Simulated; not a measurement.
# ZrBi2: the cost of one run

Method: DFT PBE, scalar-relativistic, plane waves, PAW.

## (1) The system as given

The structure is tetragonal, space group I4/mmm (No. 139). Conventional cell: a = 3.940 Å, b = 3.940 Å, c = 9.665 Å, α = 90.00°, β = 90.00°, γ = 90.00°. Zr (site symmetry 4/mmm) has 10 Bi at 3.21 to 3.24 Å as nearest neighbours. Around Bi (site symmetry 4mm) lie 5 Bi at 3.19 to 3.23 Å and 5 Zr at 3.21 to 3.24 Å.

As a file:

```cif
data_structure
_symmetry_space_group_name_H-M 'P 1'
_symmetry_Int_Tables_number 1
_cell_length_a 5.5780
_cell_length_b 5.5780
_cell_length_c 5.5780
_cell_angle_alpha 138.639
_cell_angle_beta 138.639
_cell_angle_gamma 59.926
_cell_volume 75.01
loop_
_atom_site_label
_atom_site_type_symbol
_atom_site_fract_x
_atom_site_fract_y
_atom_site_fract_z
_atom_site_occupancy
Zr1 Zr 0.00000 0.00000 0.00000 1
Bi1 Bi 0.66500 0.66500 0.00000 1
Bi2 Bi 0.33500 0.33500 0.00000 1
```

This is candidate A: MoSi2 (C11b) type (I4/mmm, No. 139).

(A quick probe on a coarse mesh, which set the mesh and smearing, is not shown.)

## (3) Rough relaxation on the coarse mesh (candidate A)

File input.yaml:

```yaml
crystal:
  lattice:
    - [-1.969920151, 1.969920151, 4.8324603704]
    - [1.969920151, -1.969920151, 4.8324603704]
    - [1.969920151, 1.969920151, -4.8324603704]
  atoms:
    - { symbol: Zr, position: [0.0, 0.0, 0.0] }
    - { symbol: Bi, position: [0.665, 0.665, 0.0] }
    - { symbol: Bi, position: [0.335, 0.335, 0.0] }
basis:
  ecutwfc: 420
kpoints:
  mp_grid: { grid: [6, 6, 6] }
hamiltonian:
  xc: pbe
scf:
  occupations: { method: gaussian, width: 0.1 }
  lower_state_search: "off"
output:
  forces: true
  stress: true
  eigenvalues: true
relax:
  adjacent_minimum: "off"
  f_tol: 0.04
  max_steps: 70
  cell: { stress_tol: 0.4 }
```

On the command line:

```console
$ dft run input.yaml --threads 1 --pin off --max-ram 2560MiB --backend cpu --events-out ev --progress --plain --runs-dir out
```

What time and memory should one allow on 1 thread of Intel Xeon 6975P-C (Granite Rapids), shared host?

About 8.9 s, with a peak of 0.43 GiB.
